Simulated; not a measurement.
# HfF2: candidate structures, part 3 of 4

Aim: relax 2 candidate structures of HfF2 by the same steps and rank them by energy.

DFT PBE, scalar-relativistic, plane waves, PAW. The steps go on from the part before.

**4. The relaxation (candidate A)**

Contents of input.yaml:

```yaml
crystal:
  lattice:
    - [3.6073917693, 0.0, 0.0]
    - [0.0, 3.6073917693, 0.0]
    - [0.0, 0.0, 5.4234829761]
  atoms:
    - { symbol: Hf, position: [0.0, 0.5, 0.6890348775] }
    - { symbol: Hf, position: [0.5, 0.0, 0.3109651225] }
    - { symbol: F, position: [0.0, 0.0, 0.0] }
    - { symbol: F, position: [0.5, 0.5, 0.0] }
    - { symbol: F, position: [0.0, 0.5, 0.2910593605] }
    - { symbol: F, position: [0.5, 0.0, 0.7089406395] }
basis:
  ecutwfc: 420
kpoints:
  mp_grid: { grid: [10, 10, 8] }
hamiltonian:
  xc: pbe
scf:
  occupations: { method: gaussian, width: 0.02 }
output:
  forces: true
  stress: true
  eigenvalues: true
relax:
  adjacent_minimum: "off"
  f_tol: 0.01
  max_steps: 80
  cell: { stress_tol: 0.05 }
```

Launch:

```
$ dft run input.yaml --threads 1 --pin off --max-ram 2560MiB --backend cpu --events-out ev --progress --plain --runs-dir out
```

The program printed (excerpt; [...] marks lines left out):

```text
Warning: RAYON_NUM_THREADS=1 ignored (pool sized by the plan → 1); use --threads N
[...]
Pseudopotentials: kind: paw
Pseudopotential: Hf, paw, valence charge 26, recommended cutoff 420 eV (normal), Hf.paw
Pseudopotential: F, paw, valence charge 7, recommended cutoff 420 eV (normal), F.paw
Functional definition: PBE
[...]
Crystal: 6 atoms, lattice volume = 70.577 Å³
[...]
  cell:  # Å, volume = 70.5773 Å³
    - [3.6073917693, 0.0, 0.0]
    - [0.0, 3.6073917693, 0.0]
    - [0.0, 0.0, 5.4234829761]
  atoms:
    - { symbol: Hf, position: [0.0, 0.4999999999999999, 0.6890348774999999] }
    - { symbol: Hf, position: [0.4999999999999999, 0.0, 0.3109651225] }
    - { symbol: F, position: [0.0, 0.0, 0.0] }
    - { symbol: F, position: [0.4999999999999999, 0.4999999999999999, 0.0] }
    - { symbol: F, position: [0.0, 0.4999999999999999, 0.2910593604999999] }
    - { symbol: F, position: [0.4999999999999999, 0.0, 0.7089406394999999] }
```

Run time: 81 s. Hardware: 1 thread of Arm Neoverse N1, shared host; peak memory 0.52 GiB.

Step by step:

```csv
step,E - E(step 1) (eV/cell),largest force component (eV/Å),pressure (GPa),volume (Å³)
1,0.0000,0.0046,-0.02,70.58
2,0.0000,0.0048,-0.02,70.58
```

Step 1 is the start. Step 2 repeats the geometry before it on a plane-wave basis chosen anew for that cell, so its energy need not be comparable with the rows above.

|  | before | after | change |
| --- | --- | --- | --- |
| a (Å) | 3.607 | 3.607 | 0.0 % |
| b (Å) | 3.607 | 3.607 | 0.0 % |
| c (Å) | 5.423 | 5.423 | 0.0 % |
| volume (Å³/atom) | 11.76 | 11.76 | 0.0 % |
| shortest distance (Å) | 2.158 | 2.158 | 0.0 % |
| space group (0.01 Å) | P4/nmm | P4/nmm | same |

The run keeps the 16 symmetry operations of the start, so it could not have lowered the symmetry.

**5. Candidate B: fluorite type (Fm-3m, No. 225)**

It takes space group Fm-3m (No. 225, cubic). Conventional cell: a = 5.425 Å, b = 5.425 Å, c = 5.425 Å, α = 90.00°, β = 90.00°, γ = 90.00°. Around Hf (site symmetry m-3m) lie 8 F at 2.35 Å. F (site symmetry -43m) has 4 Hf at 2.35 Å as nearest neighbours.

```cif
data_structure
_symmetry_space_group_name_H-M 'P 1'
_symmetry_Int_Tables_number 1
_cell_length_a 3.8364
_cell_length_b 3.8364
_cell_length_c 3.8364
_cell_angle_alpha 60.000
_cell_angle_beta 60.000
_cell_angle_gamma 60.000
_cell_volume 39.93
loop_
_atom_site_label
_atom_site_type_symbol
_atom_site_fract_x
_atom_site_fract_y
_atom_site_fract_z
_atom_site_occupancy
Hf1 Hf 0.00000 0.00000 0.00000 1
F1 F 0.25000 0.25000 0.25000 1
F2 F 0.75000 0.75000 0.75000 1
```

**6. Quick check of gap, pressure and forces (candidate B)**

Contents of input.yaml:

```yaml
crystal:
  lattice:
    - [0.0, 2.7127422008, 2.7127422008]
    - [2.7127422008, 0.0, 2.7127422008]
    - [2.7127422008, 2.7127422008, 0.0]
  atoms:
    - { symbol: Hf, position: [0.0, 0.0, 0.0] }
    - { symbol: F, position: [0.25, 0.25, 0.25] }
    - { symbol: F, position: [0.75, 0.75, 0.75] }
basis:
  ecutwfc: 420
kpoints:
  mp_grid: { grid: [6, 6, 6] }
hamiltonian:
  xc: pbe
scf:
  occupations: { method: gaussian, width: 0.1 }
  lower_state_search: "off"
output:
  forces: true
  stress: true
  eigenvalues: true
```

Launch:

```
$ dft run input.yaml --threads 1 --pin off --max-ram 2560MiB --backend cpu --events-out ev --progress --plain --runs-dir out
```

The program printed (excerpt; [...] marks lines left out):

```text
[...]
SCF converged after 7 iterations
Free energy (F): -17338.636267 eV
[...]
E sigma→0 (E₀):  -17338.633120 eV
Entropy (-TS):   -0.006295 eV (-2.098 meV/atom)
Fermi energy:    16.126162 eV
[...]
--- Forces (eV/Å), atoms counted from 1 ---
  atom   1  Hf    -0.00000000     0.00000000    -0.00000000
  atom   2  F      0.00000000     0.00000000     0.00000000
  atom   3  F      0.00000000     0.00000000    -0.00000000
[...]
--- Stress (GPa, compression-positive) ---
       -2.284738       0.000000      -0.000000
        0.000000      -2.284738      -0.000000
       -0.000000      -0.000000      -2.284738
  P = ⅓ Tr σ = -2.2847 GPa (-22.847 kbar)
--- Band table (eV; the first three rows and the last of 16) ---
[... band rows left out ...]
[...]
```

Wall time 2.1 s (1 thread of Arm Neoverse N1, shared host); peak memory 0.29 GiB.

The probe gives pressure -2.3 GPa, largest force 0.00 eV/Å, gap on this mesh none (metal). By this gap the next run takes a mesh of 14×14×14.

(Continued in part 4 of 4.)
